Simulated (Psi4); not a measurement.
# BBr2Cl (dibromo(chloro)borane) at B3LYP/6-31G(d) (spherical functions), part 2 of 2

Psi4 1.11.

## (3) The triplet, same level

bbr2cl.xyz reads:

```xyz
4
BBr2Cl
Cl    -0.203300    -1.644940     0.633550
B     -0.004820    -0.039040     0.015030
Br     1.283490     1.123730     0.785650
Br    -1.075360     0.560270    -1.434250
```

bbr2cl.py reads:

```python
import psi4

psi4.set_memory('2200 MB')
psi4.set_num_threads(1)
psi4.set_output_file('bbr2cl.out', False)

with open('bbr2cl.xyz') as f:
    atoms = ''.join(f.readlines()[2:])
m = psi4.geometry('0 3\n' + atoms + 'symmetry c1\nno_reorient\nno_com')

options = {'basis': '6-31G*', 'reference': 'uks', 'puream': True, 'e_convergence': 1e-09, 'd_convergence': 1e-08, 'scf_type': 'pk', 'dft_radial_points': 99, 'dft_spherical_points': 590, 'maxiter': 100}
psi4.set_options(options)

e, wfn = psi4.gradient('b3lyp', return_wfn=True)
psi4.oeprop(wfn, 'DIPOLE', 'LOWDIN_CHARGES', 'MAYER_INDICES', title='B3LYP')
print('gradient / Eh bohr^-1')
print(e.np.round(6))
print(f'energy = {wfn.energy():.10f} Eh')
```

The run is started by

```console
python bbr2cl.py
```

bbr2cl.out:

```text
Psi4 1.11 release

gradient() will perform analytic gradient computation.

   => Loading Basis Set <=

    Name: 6-31G*
    Role: ORBITAL
    Keyword: BASIS

         ---------------------------------------------------------
                                   SCF
                              UKS Reference
                        1 Threads,   2098 MiB Core
         ---------------------------------------------------------

  ==> Geometry <==

    Molecular point group: c1
    Full point group: C1

    Geometry (in Angstrom), charge = 0, multiplicity = 3:

       Center              X                  Y                   Z               Mass
    ------------   -----------------  -----------------  -----------------  -----------------
         CL          -0.203300000000    -1.644940000000     0.633550000000    34.968852682000
         B           -0.004820000000    -0.039040000000     0.015030000000    11.009305360000
         BR           1.283490000000     1.123730000000     0.785650000000    78.918337600000
         BR          -1.075360000000     0.560270000000    -1.434250000000    78.918337600000

  Running in c1 symmetry.

  Rotational constants: A =      0.07014  B =      0.03952  C =      0.02528 [cm^-1]
  Rotational constants: A =   2102.85380  B =   1184.83802  C =    757.83901 [MHz]
  Nuclear repulsion =  520.816737110010990

  Charge       = 0
  Multiplicity = 3
  Electrons    = 92
  Nalpha       = 47
  Nbeta        = 45

  ==> Algorithm <==

  SCF Algorithm Type is PK.
  DIIS enabled.
  MOM disabled.
  Fractional occupation disabled.
  Guess Type is SAD.
  Energy threshold   = 1.00e-09
  Density threshold  = 1.00e-08
  Integral threshold = 1.00e-12

  ==> Primary Basis <==

  Basis Set: 6-31G*
    Blend: 6-31G*
    Number of shells: 38
    Number of basis functions: 96
    Number of Cartesian functions: 104
    Spherical Harmonics?: true
    Max angular momentum: 2

  ==> DFT Potential <==

   => LibXC <=

    Version 7.1.2

   => Composite Functional: B3LYP <=

    B3LYP Hyb-GGA Exchange-Correlation Functional

    Deriv               =              1
    GGA                 =           TRUE
    Meta                =          FALSE

    Exchange Hybrid     =           TRUE
    MP2 Hybrid          =          FALSE

   => Exchange Functionals <=

    0.0800   Slater exchange
    0.7200         Becke 88

   => Exact (HF) Exchange <=

    0.2000               HF

   => Correlation Functionals <=

    0.1900   Vosko, Wilk & Nusair (VWN5_RPA)
    0.8100   Lee, Yang & Parr

   => LibXC Density Thresholds  <==

    XC_HYB_GGA_XC_B3LYP:  1.00E-15

   => Molecular Quadrature <=

    Radial Scheme          =       TREUTLER
    Pruning Scheme         =           NONE
    Nuclear Scheme         =       TREUTLER

    Blocking Scheme        =         OCTREE
    BS radius alpha        =              1
    Pruning alpha          =              1
    Radial Points          =             99
    Spherical Points       =            590
    Total Points           =         211391
    Total Blocks           =           1632
    Max Points             =            256
    Max Functions          =             80
    Weights Tolerance      =       1.00E-15

  ==> Integral Setup <==

  Using in-core PK algorithm.
   Calculation information:
      Number of atoms:                   4
      Number of AO shells:              38
      Number of primitives:            128
      Number of atomic orbitals:       104
      Number of basis functions:        96

      Integral cutoff                 1.00e-12
      Number of threads:                 1

  Performing in-core PK
  Using 21682992 doubles for integral storage.
  We computed 203738 shell quartets total.
  Whereas there are 274911 unique shell quartets.

  ==> DiskJK: Disk-Based J/K Matrices <==

    J tasked:                  Yes
    K tasked:                  Yes
    wK tasked:                  No
    Memory [MiB]:             1187
    Schwarz Cutoff:          1E-12

  Cached 100.0% of DFT collocation blocks in 0.377 [GiB].

  Minimum eigenvalue in the overlap matrix is 1.0500107808E-02.
  Reciprocal condition number of the overlap matrix is 2.5258314081E-03.
    Using symmetric orthogonalization.

  ==> Pre-Iterations <==

  SCF Guess: Superposition of Atomic Densities via on-the-fly atomic UHF (no occupation information).

   -------------------------
    Irrep   Nso     Nmo
   -------------------------
     A         96      96
   -------------------------
    Total      96      96
   -------------------------

  ==> Iterations <==

                        Total Energy        Delta E     RMS |[F,P]|

   @UKS iter SAD: -5630.05322250936115   -5.63005e+03   0.00000e+00
   @UKS iter   1: -5632.17981476519253   -2.12659e+00   2.09739e-02 DIIS/ADIIS
   @UKS iter   2: -5632.22759062995192   -4.77759e-02   1.86541e-02 DIIS/ADIIS
   @UKS iter   3: -5632.65964236195850   -4.32052e-01   2.85542e-03 DIIS/ADIIS
   @UKS iter   4: -5632.71238794493456   -5.27456e-02   1.28928e-03 DIIS/ADIIS
   @UKS iter   5: -5632.72326205053923   -1.08741e-02   2.95812e-04 DIIS/ADIIS
   @UKS iter   6: -5632.72366544833403   -4.03398e-04   1.54789e-04 DIIS/ADIIS
   @UKS iter   7: -5632.72380356464419   -1.38116e-04   5.13581e-05 DIIS
   @UKS iter   8: -5632.72381827908703   -1.47144e-05   2.04019e-05 DIIS
   @UKS iter   9: -5632.72382115446999   -2.87538e-06   4.27606e-06 DIIS
   @UKS iter  10: -5632.72382130516598   -1.50696e-07   5.38798e-07 DIIS
   @UKS iter  11: -5632.72382130462120    5.44787e-10   7.37501e-07 DIIS
   @UKS iter  12: -5632.72382130894675   -4.32556e-09   8.57654e-08 DIIS
   @UKS iter  13: -5632.72382130901588   -6.91216e-11   2.49509e-08 DIIS
   @UKS iter  14: -5632.72382130901951   -3.63798e-12   3.05084e-09 DIIS
  Energy and wave function converged.

  ==> Post-Iterations <==

   Electrons on quadrature grid:
      Nalpha   =   46.9999991275 ; deviation = -8.725e-07
      Nbeta    =   44.9999990892 ; deviation = -9.108e-07
      Ntotal   =   91.9999982167 ; deviation = -1.783e-06

   @Spin Contamination Metric:   5.622615438E-03
   @S^2 Expected:                2.000000000E+00
   @S^2 Observed:                2.005622615E+00
   @S   Expected:                1.000000000E+00
   @S   Observed:                1.000000000E+00

    Orbital Energies [Eh]
    ---------------------

    Alpha Occupied:

       1A   -482.864581     2A   -482.864571     3A   -101.549518
       4A    -62.559555     5A    -62.559537     6A    -56.378316
       7A    -56.378316     8A    -56.376937     9A    -56.376936
      10A    -56.374968    11A    -56.374967    12A     -9.481589
      13A     -8.756905    14A     -8.756898    15A     -7.240654
      16A     -7.240304    17A     -7.235112    18A     -6.808428
      19A     -6.582537    20A     -6.582536    21A     -6.580316
      22A     -6.580315    23A     -6.572516    24A     -6.572513
      25A     -2.678700    26A     -2.678689    27A     -2.678394
      28A     -2.678347    29A     -2.672092    30A     -2.672088
      31A     -2.671012    32A     -2.670986    33A     -2.669278
      34A     -2.669268    35A     -0.872946    36A     -0.830448
      37A     -0.818829    38A     -0.516956    39A     -0.437965
      40A     -0.434595    41A     -0.393580    42A     -0.357073
      43A     -0.351790    44A     -0.338080    45A     -0.333041
      46A     -0.331089    47A     -0.126288

    Alpha Virtual:

      48A      0.007974    49A      0.072262    50A      0.098708
      51A      0.176064    52A      0.240969    53A      0.265724
      54A      0.285972    55A      0.291948    56A      0.306717
      57A      0.327167    58A      0.328750    59A      0.341419
      60A      0.408576    61A      0.430484    62A      0.450696
      63A      0.472146    64A      0.500273    65A      0.508483
      66A      0.519841    67A      0.550321    68A      0.557630
      69A      0.587378    70A      0.607745    71A      0.628680
      72A      0.698340    73A      0.728564    74A      0.835377
      75A      0.845365    76A      0.876091    77A      0.877954
      78A      0.883752    79A      0.919198    80A      1.078524
      81A      1.116611    82A      1.389585    83A      1.443707
      84A      1.651419    85A      1.733321    86A      1.821369
      87A      4.657674    88A      4.658737    89A      4.661073
      90A      4.662754    91A      4.717776    92A      4.730549
      93A      4.760297    94A      4.826940    95A      4.917511
      96A      4.928085

    Beta Occupied:

       1A   -482.863355     2A   -482.863344     3A   -101.547418
       4A    -62.558760     5A    -62.558742     6A    -56.376498
       7A    -56.376498     8A    -56.375685     9A    -56.375684
      10A    -56.374069    11A    -56.374068    12A     -9.479621
      13A     -8.754911    14A     -8.754906    15A     -7.239921
      16A     -7.234786    17A     -7.232402    18A     -6.798391
      19A     -6.579737    20A     -6.579735    21A     -6.577492
      22A     -6.577490    23A     -6.570965    24A     -6.570962
      25A     -2.676138    26A     -2.676113    27A     -2.675740
      28A     -2.675690    29A     -2.670102    30A     -2.670073
      31A     -2.668819    32A     -2.668811    33A     -2.667485
      34A     -2.667482    35A     -0.857140    36A     -0.813031
      37A     -0.799661    38A     -0.494342    39A     -0.423697
      40A     -0.419956    41A     -0.369161    42A     -0.326075
      43A     -0.325107    44A     -0.321512    45A     -0.320499

    Beta Virtual:

      46A     -0.257832    47A     -0.006606    48A      0.036850
      49A      0.083978    50A      0.113357    51A      0.181493
      52A      0.248195    53A      0.275738    54A      0.290361
      55A      0.302839    56A      0.314944    57A      0.332344
      58A      0.337921    59A      0.349046    60A      0.416216
      61A      0.447450    62A      0.459688    63A      0.513450
      64A      0.515388    65A      0.522833    66A      0.538844
      67A      0.571498    68A      0.579280    69A      0.607148
      70A      0.618980    71A      0.645870    72A      0.713284
      73A      0.752089    74A      0.853966    75A      0.865422
      76A      0.891944    77A      0.893154    78A      0.894524
      79A      0.936047    80A      1.090345    81A      1.130969
      82A      1.441649    83A      1.491171    84A      1.704365
      85A      1.743043    86A      1.836709    87A      4.664835
      88A      4.665908    89A      4.668775    90A      4.669807
      91A      4.720297    92A      4.736531    93A      4.762966
      94A      4.832979    95A      4.920964    96A      4.930725

    Final Occupation by Irrep:
              A
    DOCC [    45 ]
    SOCC [     2 ]
    NA   [    47 ]
    NB   [    45 ]

  @UKS Final Energy: -5632.72382130901951

   => Energetics <=

    Nuclear Repulsion Energy =            520.8167371100109904
    One-Electron Energy =               -8869.2158298929334705
    Two-Electron Energy =                2888.6027355635796994
    DFT Exchange-Correlation Energy =    -172.9274640896772723
    Empirical Dispersion Energy =           0.0000000000000000
    VV10 Nonlocal Energy =                  0.0000000000000000
    Total Energy =                      -5632.7238213090195131

  UHF NO Occupations:
  HONO-2 :   45  A 1.9988134
  HONO-1 :   46  A 1.0000000
  HONO-0 :   47  A 1.0000000
  LUNO+0 :   48  A 0.0011866
  LUNO+1 :   49  A 0.0005655
  LUNO+2 :   50  A 0.0003226
  LUNO+3 :   51  A 0.0003030

Computation Completed

Properties will be evaluated at   0.000000,   0.000000,   0.000000 [a0]

Properties computed using the SCF density matrix

 Multipole Moments:

 ------------------------------------------------------------------------------------
     Multipole            Electronic (a.u.)      Nuclear  (a.u.)        Total (a.u.)
 ------------------------------------------------------------------------------------

 L = 1.  Multiply by 2.5417464519 to convert [e a0] to [Debye]
 Dipole X            :         -7.1470232            7.1891796            0.0421564
 Dipole Y            :        -57.8262089           58.1673197            0.3411108
 Dipole Z            :         22.2722736          -22.4036481           -0.1313745
 Magnitude           :                                                    0.3679579

 ------------------------------------------------------------------------------------

	total time  =         29 seconds =       0.48 minutes

         ------------------------------------------------------------
                                   SCF GRAD
         ------------------------------------------------------------

  ==> Geometry <==

    Molecular point group: c1
    Full point group: C1

    Geometry (in Angstrom), charge = 0, multiplicity = 3:

       Center              X                  Y                   Z               Mass
    ------------   -----------------  -----------------  -----------------  -----------------
         CL          -0.203300000000    -1.644940000000     0.633550000000    34.968852682000
         B           -0.004820000000    -0.039040000000     0.015030000000    11.009305360000
         BR           1.283490000000     1.123730000000     0.785650000000    78.918337600000
         BR          -1.075360000000     0.560270000000    -1.434250000000    78.918337600000

  Nuclear repulsion =  520.816737110010990

  ==> Basis Set <==

  Basis Set: 6-31G*
    Blend: 6-31G*
    Number of shells: 38
    Number of basis functions: 96
    Number of Cartesian functions: 104
    Spherical Harmonics?: true
    Max angular momentum: 2

  ==> DirectJKGrad: Integral-Direct SCF Gradients <==

    Gradient:                    1
    J tasked:                  Yes
    K tasked:                  Yes
    wK tasked:                  No
    Integrals threads:           1
    Schwarz Cutoff:          1E-12

  ==> DFT Potential <==

   => LibXC <=

    Version 7.1.2

   => Composite Functional: B3LYP <=

    B3LYP Hyb-GGA Exchange-Correlation Functional

    Deriv               =              1
    GGA                 =           TRUE
    Meta                =          FALSE

    Exchange Hybrid     =           TRUE
    MP2 Hybrid          =          FALSE

   => Exchange Functionals <=

    0.0800   Slater exchange
    0.7200         Becke 88

   => Exact (HF) Exchange <=

    0.2000               HF

   => Correlation Functionals <=

    0.1900   Vosko, Wilk & Nusair (VWN5_RPA)
    0.8100   Lee, Yang & Parr

   => LibXC Density Thresholds  <==

    XC_HYB_GGA_XC_B3LYP:  1.00E-15

   => Molecular Quadrature <=

    Radial Scheme          =       TREUTLER
    Pruning Scheme         =           NONE
    Nuclear Scheme         =       TREUTLER

    Blocking Scheme        =         OCTREE
    BS radius alpha        =              1
    Pruning alpha          =              1
    Radial Points          =             99
    Spherical Points       =            590
    Total Points           =         211391
    Total Blocks           =           1632
    Max Points             =            256
    Max Functions          =             80
    Weights Tolerance      =       1.00E-15

  -Total Gradient:
     Atom            X                  Y                   Z
    ------   -----------------  -----------------  -----------------
       1        0.003205611417     0.025934959240    -0.009989053834
       2        0.000066635906     0.000540010159    -0.000206860552
       3       -0.014464829850    -0.016303952802    -0.006973996106
       4        0.011192118602    -0.010174773920     0.017171356494

	total time  =         30 seconds =       0.50 minutes

Properties will be evaluated at   0.000000,   0.000000,   0.000000 [a0]

Properties computed using the B3LYP density matrix

 Multipole Moments:

 ------------------------------------------------------------------------------------
     Multipole            Electronic (a.u.)      Nuclear  (a.u.)        Total (a.u.)
 ------------------------------------------------------------------------------------

 L = 1.  Multiply by 2.5417464519 to convert [e a0] to [Debye]
 Dipole X            :         -7.1470232            7.1891796            0.0421564
 Dipole Y            :        -57.8262089           58.1673197            0.3411108
 Dipole Z            :         22.2722736          -22.4036481           -0.1313745
 Magnitude           :                                                    0.3679579

 ------------------------------------------------------------------------------------
  Lowdin Charges: (a.u.)
   Center  Symbol    Alpha    Beta     Spin     Total
       1    CL     8.55638  8.27472  0.28166  0.16890
       2     B     3.23264  2.44192  0.79072 -0.67455
       3    BR    17.60549 17.14168  0.46381  0.25283
       4    BR    17.60549 17.14168  0.46381  0.25283

  Total alpha = 47.00000, Total beta = 45.00000, Total charge = -0.00000

  Mayer Bond Indices:

  Total Bond Index:
  Irrep: 1 Size: 4 x 4

                 1                   2                   3                   4

    1     0.00000000000000     1.02914092427447     0.14414903221226     0.14414933664860
    2     1.02914092427447     0.00000000000000     0.94686468711249     0.94686349055258
    3     0.14414903221226     0.94686468711249     0.00000000000000     0.29288150639050
    4     0.14414933664860     0.94686349055258     0.29288150639050     0.00000000000000

  Alpha Contribution:
  Irrep: 1 Size: 4 x 4

                 1                   2                   3                   4

    1     0.00000000000000     0.45079523900071    -0.00158505066954    -0.00158495386287
    2     0.45079523900071     0.00000000000000     0.44003634518318     0.44003606254132
    3    -0.00158505066954     0.44003634518318     0.00000000000000     0.00291346420244
    4    -0.00158495386287     0.44003606254132     0.00291346420244     0.00000000000000

  Beta Contribution:
  Irrep: 1 Size: 4 x 4

                 1                   2                   3                   4

    1     0.00000000000000     0.57834568527376     0.14573408288180     0.14573429051147
    2     0.57834568527376     0.00000000000000     0.50682834192931     0.50682742801126
    3     0.14573408288180     0.50682834192931     0.00000000000000     0.28996804218806
    4     0.14573429051147     0.50682742801126     0.28996804218806     0.00000000000000

  Atomic Valences:

 #  #
 Irrep: 1
      1:    1.317439293135336
      2:    2.922869101939547
      3:    1.383895225715257
      4:    1.383894333591683
```

Standard output:

```text
gradient / Eh bohr^-1
[[ 3.2060e-03  2.5935e-02 -9.9890e-03]
 [ 6.7000e-05  5.4000e-04 -2.0700e-04]
 [-1.4465e-02 -1.6304e-02 -6.9740e-03]
 [ 1.1192e-02 -1.0175e-02  1.7171e-02]]
energy = -5632.7238213090 Eh
```

It took 61 s on 1 thread of Intel Xeon at 2.50GHz (Skylake/Cascade Lake), shared host; peak memory 0.78 GiB.

## (4) Results

The summary covers parts 1 to 2.

Level: B3LYP/6-31G* (spherical functions).

| quantity | value |
| --- | --- |
| singlet: total energy | -5632.89950 Eh |
| singlet: dipole moment | 0.03 D |
| singlet: HOMO energy | -8.12 eV |
| singlet: LUMO energy | -2.05 eV |
| singlet: HOMO–LUMO gap | 6.07 eV |
| singlet: largest force on an atom | 0.458 eV/Å |
| triplet: total energy | -5632.72382 Eh |
| triplet: dipole moment | 0.94 D |
| triplet: HOMO energy (highest over α and β) | -3.44 eV |
| triplet: ⟨S²⟩ | 2.006 |
| triplet: largest force on an atom | 1.439 eV/Å |
| vertical energy of the triplet above the singlet | 4.780 eV |

At this shape the triplet lies 4.78 eV (461 kJ/mol) above the singlet. The largest force (singlet) is 0.46 eV/Å: the shape isn't a stationary point for this species at this level. Mulliken charges (singlet) run from -0.05 on Br3 to +0.13 on B2; they depend strongly on the basis.
